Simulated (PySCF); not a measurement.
**ClGeH5OSi: core binding energies at several levels of theory**

Aim: compute the core binding energies of ClGeH5OSi (`Cl[SiH2][O][GeH3]`) at several levels, and see how far they spread and what each costs.

The runs use PySCF 2.14.0, with density-fitted response routines of our own; the level of theory stands in each step. All values are computed, except where a source is named. Atoms count from 0, in the outputs and in this text.

### 1 Starting geometry

9 atoms, charge 0, multiplicity 1; geometry from: GFN2-xTB. The atoms were then displaced at random by about 0.01 Å, so the start is not that level's minimum.

Bonds of the start (Å): Cl0–Si1 1.98, Si1–O2 1.63, O2–Ge3 1.69, Si1–H4 1.45, Si1–H5 1.45, Ge3–H6 1.50, Ge3–H7 1.50, Ge3–H8 1.48.

### 2 Geometry optimisation at PBE0-D3(BJ)/def2-SVP

Job settings and geometry (Å):

```
{"job": {"xc": "PBE0", "basis": "def2-SVP", "d3": "d3bj", "grid": 1, "shake": 0.01, "kind": "geom"}, "charge": 0, "multiplicity": 1}
Cl     1.519960     2.023380    -0.360260
Si     1.587500     0.067220    -0.046170
O      0.088240    -0.505830     0.230860
Ge    -1.576570    -0.243270     0.072600
H      2.330820    -0.198800     1.169580
H      2.097070    -0.570300    -1.249110
H     -1.892780     1.129930     0.585470
H     -2.163700    -1.327020     0.924100
H     -1.932720    -0.392470    -1.360800
```

On the command line:

```console
> OMP_NUM_THREADS=1 python probes_run.py task.json out
```

The driver reads the jobs from task.json and runs them one after another.

What it wrote:

```text
step   0  E = -2903.84214489  max force = 0.044874
step   1  E = -2903.85296950  max force = 0.019463
step   2  E = -2903.85386898  max force = 0.006639
step   3  E = -2903.85405655  max force = 0.002302
step   4  E = -2903.85412839  max force = 0.002632
step   5  E = -2903.85425290  max force = 0.003440
step   6  E = -2903.85429525  max force = 0.001724
step   7  E = -2903.85433018  max force = 0.000815
step   8  E = -2903.85434758  max force = 0.001143
step   9  E = -2903.85438726  max force = 0.002025
step  10  E = -2903.85440446  max force = 0.001568
step  11  E = -2903.85441660  max force = 0.000501
step  12  E = -2903.85441770  max force = 0.000241
optimisation converged
```

Wall time 60 s (1 thread of Arm Neoverse V1, shared host); peak memory 0.42 GiB.

The steps of the relaxation:

```
step  energy from step 0 (eV)  largest force component (eV/Å)
   0                   0.0000                          2.3075
   1                  -0.2946                          1.0008
   2                  -0.3190                          0.3414
   3                  -0.3241                          0.1184
   4                  -0.3261                          0.1353
   5                  -0.3295                          0.1769
   6                  -0.3306                          0.0887
   7                  -0.3316                          0.0419
   8                  -0.3321                          0.0588
   9                  -0.3331                          0.1041
  10                  -0.3336                          0.0806
  11                  -0.3339                          0.0258
  12                  -0.3340                          0.0124
```

Close pairs (by a distance rule), those that changed most:

```
   bond  before (Å)  after (Å)  change (Å)
Cl0–Si1       1.982      2.080      +0.098
 O2–Ge3       1.693      1.789      +0.096
 Ge3–H8       1.484      1.538      +0.053
 Ge3–H6       1.500      1.536      +0.036
 Si1–H4       1.450      1.485      +0.036
 Ge3–H7       1.498      1.534      +0.036
 Si1–H5       1.454      1.487      +0.033
 Si1–O2       1.629      1.638      +0.009
```

The next job starts from the end point, and lists it.

```
                         at the end point                value
  point group (found at 0.08 Å tolerance)                   C1
rotational constants (GHz, main isotopes)  5.348, 1.239, 1.033
                        dipole moment (D)                 1.31
```

### 3 X-ray photoelectron lines: SCAN, X2C

Job settings and geometry (Å):

```
{"job": {"kind": "xps"}, "charge": 0, "multiplicity": 1}
Cl     1.287882     1.993030    -0.581339
Si     1.584025     0.020862     0.009175
O      0.135685    -0.654027     0.369768
Ge    -1.581193    -0.247300     0.072284
H      2.455008     0.032964     1.212157
H      2.238149    -0.681734    -1.126430
H     -1.916845     1.030151     0.856043
H     -2.363647    -1.458688     0.594256
H     -1.779862    -0.050591    -1.439586
```

Level: delta-SCF UKS SCAN, pcX-2 on the ionised atom, pcseg-1 elsewhere, spin-free X2C.

What it wrote:

```text
ground state, core basis on atom 0 (Cl), 144 functions
  cycle   1  E = -2923.90196996  |g| = 7.51e-01
  cycle   2  E = -2923.45697223  |g| = 1.65e+00
  cycle   3  E = -2924.00246760  |g| = 1.88e-01
  cycle   4  E = -2924.00979171  |g| = 8.00e-02
  cycle   5  E = -2924.01090525  |g| = 1.24e-02
  cycle   6  E = -2924.01093982  |g| = 3.63e-03
  cycle   7  E = -2924.01094732  |g| = 7.63e-04
  cycle   8  E = -2924.01094591  |g| = 1.95e-04
  E(ground) = -2924.16468956 Eh
hole in Cl 1s of atom 0
  cycle   1  E = -2818.81462942  |g| = 5.47e+00
  cycle   2  E = -2819.37092774  |g| = 2.12e+00
  cycle   3  E = -2819.79013639  |g| = 7.96e-01
  cycle   4  E = -2819.91797870  |g| = 5.85e-01
  cycle   5  E = -2820.04655490  |g| = 1.62e-01
  cycle   6  E = -2820.05696103  |g| = 2.31e-02
  cycle   7  E = -2820.05712548  |g| = 1.26e-02
  cycle   8  E = -2820.05719936  |g| = 2.52e-03
  cycle   9  E = -2820.05719920  |g| = 3.30e-04
  E(ion) = -2820.21891073 Eh   <S^2> = 0.7520   hole on atom = 1.000   binding energy = 2828.509 eV
hole in Cl 2p of atom 0
  cycle   1  E = -2915.95066368  |g| = 1.70e+00
  cycle   2  E = -2916.00993560  |g| = 1.22e+00
  cycle   3  E = -2916.35394164  |g| = 3.68e-01
  cycle   4  E = -2916.38622243  |g| = 2.62e-01
  cycle   5  E = -2916.41222320  |g| = 3.78e-02
  cycle   6  E = -2916.41293653  |g| = 5.84e-03
  cycle   7  E = -2916.41295507  |g| = 1.92e-03
  cycle   8  E = -2916.41295582  |g| = 4.21e-04
  E(ion) = -2916.57545017 Eh   <S^2> = 0.7517   hole on atom = 1.001   binding energy = 206.514 eV
  2p3/2 = 205.933 eV   2p1/2 = 207.587 eV
ground state, core basis on atom 1 (Si), 144 functions
  cycle   1  E = -2923.92882554  |g| = 2.91e-01
  cycle   2  E = -2923.92884869  |g| = 5.60e-02
  cycle   3  E = -2923.92870893  |g| = 5.08e-02
  cycle   4  E = -2923.92921465  |g| = 1.77e-02
  cycle   5  E = -2923.92927948  |g| = 3.89e-03
  cycle   6  E = -2923.92928143  |g| = 2.43e-04
  E(ground) = -2924.05883293 Eh
hole in Si 1s of atom 1
  cycle   1  E = -2854.94720050  |g| = 4.35e+00
  cycle   2  E = -2854.74258830  |g| = 2.30e+00
  cycle   3  E = -2855.40108274  |g| = 9.73e-01
  cycle   4  E = -2855.93886367  |g| = 3.40e-01
  cycle   5  E = -2855.99306926  |g| = 1.28e-01
  cycle   6  E = -2855.99726022  |g| = 8.27e-02
  cycle   7  E = -2855.99994412  |g| = 1.95e-02
  cycle   8  E = -2856.00020093  |g| = 3.87e-03
  cycle   9  E = -2856.00020438  |g| = 9.71e-04
  cycle  10  E = -2856.00020527  |g| = 2.74e-04
  E(ion) = -2856.13611822 Eh   <S^2> = 0.7523   hole on atom = 1.000   binding energy = 1848.271 eV
hole in Si 2p of atom 1
  cycle   1  E = -2919.60972677  |g| = 1.24e+00
  cycle   2  E = -2919.30463144  |g| = 1.26e+00
  cycle   3  E = -2919.83650300  |g| = 3.93e-01
  cycle   4  E = -2919.92660349  |g| = 1.10e-01
  cycle   5  E = -2919.92982608  |g| = 7.52e-02
  cycle   6  E = -2919.93208172  |g| = 2.13e-02
  cycle   7  E = -2919.93230291  |g| = 4.31e-03
  cycle   8  E = -2919.93231586  |g| = 9.68e-04
  cycle   9  E = -2919.93231775  |g| = 2.37e-04
  E(ion) = -2920.07117928 Eh   <S^2> = 0.7516   hole on atom = 1.003   binding energy = 108.510 eV
  2p3/2 = 108.245 eV   2p1/2 = 108.873 eV
ground state, core basis on atom 2 (O), 133 functions
  cycle   1  E = -2923.86006754  |g| = 1.12e-01
  cycle   2  E = -2923.85707158  |g| = 1.44e-01
  cycle   3  E = -2923.86034893  |g| = 5.63e-02
  cycle   4  E = -2923.86090552  |g| = 5.37e-03
  cycle   5  E = -2923.86091758  |g| = 9.20e-04
  cycle   6  E = -2923.86091535  |g| = 1.86e-04
  E(ground) = -2924.02792428 Eh
hole in O 1s of atom 2
  cycle   1  E = -2903.25240084  |g| = 2.24e+00
  cycle   2  E = -2902.65766072  |g| = 2.27e+00
  cycle   3  E = -2904.02260642  |g| = 4.37e-01
  cycle   4  E = -2904.06881936  |g| = 2.05e-01
  cycle   5  E = -2904.09508865  |g| = 5.55e-02
  cycle   6  E = -2904.09693435  |g| = 9.16e-03
  cycle   7  E = -2904.09697539  |g| = 2.48e-03
  cycle   8  E = -2904.09698129  |g| = 8.07e-04
  cycle   9  E = -2904.09698285  |g| = 1.79e-04
  E(ion) = -2904.26474904 Eh   <S^2> = 0.7628   hole on atom = 1.000   binding energy = 537.783 eV
```

Wall time 19 s (1 thread of Arm Neoverse V1, shared host); peak memory 0.42 GiB.

The holes in one table. −ε is the ground-state orbital energy:

```
       hole  stands for                   environment  ΔSCF (eV; 2p as the shell's mean)  −ε (eV)   ⟨S²⟩
Cl1s on Cl0         Cl0         chlorine bonded to Si                            2828.51   2763.5  0.752
Cl2p on Cl0         Cl0         chlorine bonded to Si                             206.48    193.3  0.752
Si1s on Si1         Si1  silicon bonded to Cl, O, 2 H                            1848.27   1794.9  0.752
Si2p on Si1         Si1  silicon bonded to Cl, O, 2 H                             108.45     97.5  0.752
  O1s on O2          O2       oxygen bonded to Ge, Si                             537.78    516.8  0.763
```

With the spin-orbit splitting: Cl0 2p3/2 205.93, 2p1/2 207.59 eV; Si1 2p3/2 108.25, 2p1/2 108.87 eV. The table gives each 2p level as the mean over the whole 2p shell (two parts 2p3/2, one part 2p1/2), which differs a little from the single hole in the log.

### 4 Core-electron binding energies: B3LYP, X2C

The job, as its differences from that of step 3:

```diff
@@ -1,2 +1,2 @@
-{"job": {"kind": "xps"}, "charge": 0, "multiplicity": 1}
+{"job": {"kind": "xps", "xc": "B3LYP"}, "charge": 0, "multiplicity": 1}
 Cl     1.287882     1.993030    -0.581339
```

Method: delta-SCF UKS B3LYP, pcX-2 on the ionised atom, pcseg-1 elsewhere, spin-free X2C.

What it wrote:

```text
ground state, core basis on atom 0 (Cl), 144 functions
  cycle   1  E = -2924.00010439  |g| = 7.79e-01
  cycle   2  E = -2923.64487071  |g| = 1.54e+00
  cycle   3  E = -2924.11381263  |g| = 1.47e-01
  cycle   4  E = -2924.11863152  |g| = 5.36e-02
  cycle   5  E = -2924.11920954  |g| = 7.82e-03
  cycle   6  E = -2924.11922991  |g| = 1.78e-03
  cycle   7  E = -2924.11922721  |g| = 2.47e-04
  E(ground) = -2924.12329980 Eh
hole in Cl 1s of atom 0
  cycle   1  E = -2819.01660835  |g| = 5.52e+00
  cycle   2  E = -2819.66790909  |g| = 2.07e+00
  cycle   3  E = -2820.12546344  |g| = 6.18e-01
  cycle   4  E = -2820.19880025  |g| = 4.02e-01
  cycle   5  E = -2820.25837313  |g| = 1.12e-01
  cycle   6  E = -2820.26311709  |g| = 7.51e-03
  cycle   7  E = -2820.26314021  |g| = 4.10e-03
  cycle   8  E = -2820.26314845  |g| = 2.06e-04
  E(ion) = -2820.26716636 Eh   <S^2> = 0.7512   hole on atom = 1.000   binding energy = 2826.069 eV
hole in Cl 2p of atom 0
  cycle   1  E = -2916.08285066  |g| = 1.66e+00
  cycle   2  E = -2916.22452436  |g| = 1.15e+00
  cycle   3  E = -2916.52312491  |g| = 2.22e-01
  cycle   4  E = -2916.52859459  |g| = 1.97e-01
  cycle   5  E = -2916.54329177  |g| = 1.86e-02
  cycle   6  E = -2916.54345642  |g| = 1.30e-03
  cycle   7  E = -2916.54346127  |g| = 5.58e-04
  cycle   8  E = -2916.54345864  |g| = 1.05e-04
  E(ion) = -2916.54747281 Eh   <S^2> = 0.7520   hole on atom = 1.001   binding energy = 206.149 eV
  2p3/2 = 205.514 eV   2p1/2 = 207.164 eV
ground state, core basis on atom 1 (Si), 144 functions
  cycle   1  E = -2924.01117981  |g| = 1.69e-01
  cycle   2  E = -2924.01132297  |g| = 4.75e-02
  cycle   3  E = -2924.01144238  |g| = 2.69e-02
  cycle   4  E = -2924.01158659  |g| = 6.86e-03
  cycle   5  E = -2924.01159677  |g| = 2.05e-03
  cycle   6  E = -2924.01159757  |g| = 1.53e-04
  E(ground) = -2924.01576491 Eh
hole in Si 1s of atom 1
  cycle   1  E = -2855.06831632  |g| = 4.39e+00
  cycle   2  E = -2855.17831614  |g| = 2.13e+00
  cycle   3  E = -2855.76185384  |g| = 8.16e-01
  cycle   4  E = -2856.08980400  |g| = 3.13e-01
  cycle   5  E = -2856.13250255  |g| = 1.24e-01
  cycle   6  E = -2856.13802794  |g| = 3.91e-02
  cycle   7  E = -2856.13871864  |g| = 7.95e-03
  cycle   8  E = -2856.13876000  |g| = 1.16e-03
  cycle   9  E = -2856.13875982  |g| = 1.89e-04
  E(ion) = -2856.14290163 Eh   <S^2> = 0.7517   hole on atom = 1.000   binding energy = 1846.915 eV
hole in Si 2p of atom 1
  cycle   1  E = -2919.70115551  |g| = 1.23e+00
  cycle   2  E = -2919.56813827  |g| = 1.13e+00
  cycle   3  E = -2919.97084128  |g| = 3.08e-01
  cycle   4  E = -2920.02253254  |g| = 8.63e-02
  cycle   5  E = -2920.02451256  |g| = 5.67e-02
  cycle   6  E = -2920.02583183  |g| = 9.70e-03
  cycle   7  E = -2920.02588232  |g| = 1.27e-03
  cycle   8  E = -2920.02588379  |g| = 3.30e-04
  E(ion) = -2920.03000436 Eh   <S^2> = 0.7521   hole on atom = 1.002   binding energy = 108.458 eV
  2p3/2 = 108.187 eV   2p1/2 = 108.811 eV
ground state, core basis on atom 2 (O), 133 functions
  cycle   1  E = -2923.96832855  |g| = 7.51e-02
  cycle   2  E = -2923.96762709  |g| = 7.56e-02
  cycle   3  E = -2923.96843211  |g| = 3.81e-02
  cycle   4  E = -2923.96867740  |g| = 4.02e-03
  cycle   5  E = -2923.96868356  |g| = 6.05e-04
  cycle   6  E = -2923.96868378  |g| = 9.64e-05
  E(ground) = -2923.97223977 Eh
hole in O 1s of atom 2
  cycle   1  E = -2903.37693764  |g| = 2.25e+00
  cycle   2  E = -2902.93967739  |g| = 2.22e+00
  cycle   3  E = -2904.17796583  |g| = 3.29e-01
  cycle   4  E = -2904.20705118  |g| = 1.20e-01
  cycle   5  E = -2904.21543603  |g| = 3.05e-02
  cycle   6  E = -2904.21596752  |g| = 3.53e-03
  cycle   7  E = -2904.21597133  |g| = 8.89e-04
  cycle   8  E = -2904.21597363  |g| = 2.77e-04
  E(ion) = -2904.21944358 Eh   <S^2> = 0.7572   hole on atom = 1.000   binding energy = 537.501 eV
```

Run time: 30 s. Hardware: 1 thread of Arm Neoverse V1, shared host; peak memory 0.53 GiB.

The holes in one table. −ε is the ground-state orbital energy:

```
       hole  stands for                   environment  ΔSCF (eV; 2p as the shell's mean)  −ε (eV)   ⟨S²⟩
Cl1s on Cl0         Cl0         chlorine bonded to Si                            2826.07   2771.9  0.751
Cl2p on Cl0         Cl0         chlorine bonded to Si                             206.06    196.1  0.752
Si1s on Si1         Si1  silicon bonded to Cl, O, 2 H                            1846.91   1804.4  0.752
Si2p on Si1         Si1  silicon bonded to Cl, O, 2 H                             108.39    100.1  0.752
  O1s on O2          O2       oxygen bonded to Ge, Si                             537.50    520.9  0.757
```

With the spin-orbit splitting: Cl0 2p3/2 205.51, 2p1/2 207.16 eV; Si1 2p3/2 108.19, 2p1/2 108.81 eV. The table gives each 2p level as the mean over the whole 2p shell (two parts 2p3/2, one part 2p1/2), which differs a little from the single hole in the log.

### 5 Core holes by ΔSCF: PBE0, X2C

The job, as its differences from that of step 4:

```diff
@@ -1,2 +1,2 @@
-{"job": {"kind": "xps", "xc": "B3LYP"}, "charge": 0, "multiplicity": 1}
+{"job": {"kind": "xps", "xc": "PBE0"}, "charge": 0, "multiplicity": 1}
 Cl     1.287882     1.993030    -0.581339
```

Method: delta-SCF UKS PBE0, pcX-2 on the ionised atom, pcseg-1 elsewhere, spin-free X2C.

What it wrote:

```text
ground state, core basis on atom 0 (Cl), 144 functions
  cycle   1  E = -2923.30168472  |g| = 7.07e-01
  cycle   2  E = -2923.07674520  |g| = 1.28e+00
  cycle   3  E = -2923.39769960  |g| = 1.15e-01
  cycle   4  E = -2923.40068209  |g| = 4.05e-02
  cycle   5  E = -2923.40101121  |g| = 5.67e-03
  cycle   6  E = -2923.40102186  |g| = 1.39e-03
  cycle   7  E = -2923.40102235  |g| = 1.68e-04
  E(ground) = -2923.40433735 Eh
hole in Cl 1s of atom 0
  cycle   1  E = -2818.31958648  |g| = 5.51e+00
  cycle   2  E = -2819.05872505  |g| = 1.95e+00
  cycle   3  E = -2819.47159956  |g| = 5.20e-01
  cycle   4  E = -2819.52463439  |g| = 3.27e-01
  cycle   5  E = -2819.56476961  |g| = 8.38e-02
  cycle   6  E = -2819.56744002  |g| = 5.68e-03
  cycle   7  E = -2819.56745348  |g| = 2.96e-03
  cycle   8  E = -2819.56745662  |g| = 1.49e-04
  E(ion) = -2819.57070881 Eh   <S^2> = 0.7512   hole on atom = 1.000   binding energy = 2825.457 eV
hole in Cl 2p of atom 0
  cycle   1  E = -2915.37060076  |g| = 1.66e+00
  cycle   2  E = -2915.56494857  |g| = 1.06e+00
  cycle   3  E = -2915.81769264  |g| = 1.85e-01
  cycle   4  E = -2915.82106842  |g| = 1.67e-01
  cycle   5  E = -2915.83183212  |g| = 1.45e-02
  cycle   6  E = -2915.83193405  |g| = 1.29e-03
  cycle   7  E = -2915.83193442  |g| = 6.00e-04
  cycle   8  E = -2915.83193266  |g| = 1.21e-04
  E(ion) = -2915.83518074 Eh   <S^2> = 0.7523   hole on atom = 1.001   binding energy = 205.967 eV
  2p3/2 = 205.334 eV   2p1/2 = 206.980 eV
ground state, core basis on atom 1 (Si), 144 functions
  cycle   1  E = -2923.29145193  |g| = 2.12e-01
  cycle   2  E = -2923.29155561  |g| = 4.00e-02
  cycle   3  E = -2923.29159473  |g| = 3.07e-02
  cycle   4  E = -2923.29180623  |g| = 6.91e-03
  cycle   5  E = -2923.29181584  |g| = 1.85e-03
  cycle   6  E = -2923.29181876  |g| = 7.32e-05
  E(ground) = -2923.29538303 Eh
hole in Si 1s of atom 1
  cycle   1  E = -2854.37987893  |g| = 4.38e+00
  cycle   2  E = -2854.65369598  |g| = 1.98e+00
  cycle   3  E = -2855.16013409  |g| = 7.22e-01
  cycle   4  E = -2855.41522186  |g| = 2.65e-01
  cycle   5  E = -2855.44635204  |g| = 9.75e-02
  cycle   6  E = -2855.44988941  |g| = 2.80e-02
  cycle   7  E = -2855.45025162  |g| = 5.27e-03
  cycle   8  E = -2855.45026847  |g| = 7.98e-04
  cycle   9  E = -2855.45026861  |g| = 1.72e-04
  E(ion) = -2855.45380072 Eh   <S^2> = 0.7518   hole on atom = 1.000   binding energy = 1846.063 eV
hole in Si 2p of atom 1
  cycle   1  E = -2918.99464547  |g| = 1.22e+00
  cycle   2  E = -2918.93683523  |g| = 1.03e+00
  cycle   3  E = -2919.27382589  |g| = 2.78e-01
  cycle   4  E = -2919.31621269  |g| = 7.20e-02
  cycle   5  E = -2919.31761884  |g| = 4.67e-02
  cycle   6  E = -2919.31851951  |g| = 7.18e-03
  cycle   7  E = -2919.31855001  |g| = 1.04e-03
  cycle   8  E = -2919.31854982  |g| = 3.29e-04
  E(ion) = -2919.32205871 Eh   <S^2> = 0.7526   hole on atom = 1.002   binding energy = 108.120 eV
  2p3/2 = 107.850 eV   2p1/2 = 108.471 eV
ground state, core basis on atom 2 (O), 133 functions
  cycle   1  E = -2923.24936271  |g| = 9.53e-02
  cycle   2  E = -2923.24889367  |g| = 6.45e-02
  cycle   3  E = -2923.24915952  |g| = 5.34e-02
  cycle   4  E = -2923.24965725  |g| = 2.76e-03
  cycle   5  E = -2923.24965971  |g| = 4.28e-04
  E(ground) = -2923.25268231 Eh
hole in O 1s of atom 2
  cycle   1  E = -2902.67130738  |g| = 2.25e+00
  cycle   2  E = -2902.36704164  |g| = 2.11e+00
  cycle   3  E = -2903.48253993  |g| = 3.03e-01
  cycle   4  E = -2903.50865846  |g| = 9.63e-02
  cycle   5  E = -2903.51395831  |g| = 2.54e-02
  cycle   6  E = -2903.51432234  |g| = 2.83e-03
  cycle   7  E = -2903.51432870  |g| = 8.85e-04
  cycle   8  E = -2903.51432708  |g| = 2.87e-04
  E(ion) = -2903.51721606 Eh   <S^2> = 0.7585   hole on atom = 1.000   binding energy = 537.029 eV
```

Wall time 29 s (1 thread of Arm Neoverse V1, shared host); peak memory 0.57 GiB.

Binding energies by hole, beside the orbital energy of the ground state; the difference holds orbital relaxation and, for a density functional, its self-interaction error:

```
       hole  stands for                   environment  ΔSCF (eV; 2p as the shell's mean)  −ε (eV)   ⟨S²⟩
Cl1s on Cl0         Cl0         chlorine bonded to Si                            2825.46   2776.9  0.751
Cl2p on Cl0         Cl0         chlorine bonded to Si                             205.88    197.4  0.752
Si1s on Si1         Si1  silicon bonded to Cl, O, 2 H                            1846.06   1808.2  0.752
Si2p on Si1         Si1  silicon bonded to Cl, O, 2 H                             108.06    100.9  0.753
  O1s on O2          O2       oxygen bonded to Ge, Si                             537.03    523.1  0.759
```

With the spin-orbit splitting: Cl0 2p3/2 205.33, 2p1/2 206.98 eV; Si1 2p3/2 107.85, 2p1/2 108.47 eV. The table gives each 2p level as the mean over the whole 2p shell (two parts 2p3/2, one part 2p1/2), which differs a little from the single hole in the log.

(Part 1 of 3 ends here.)
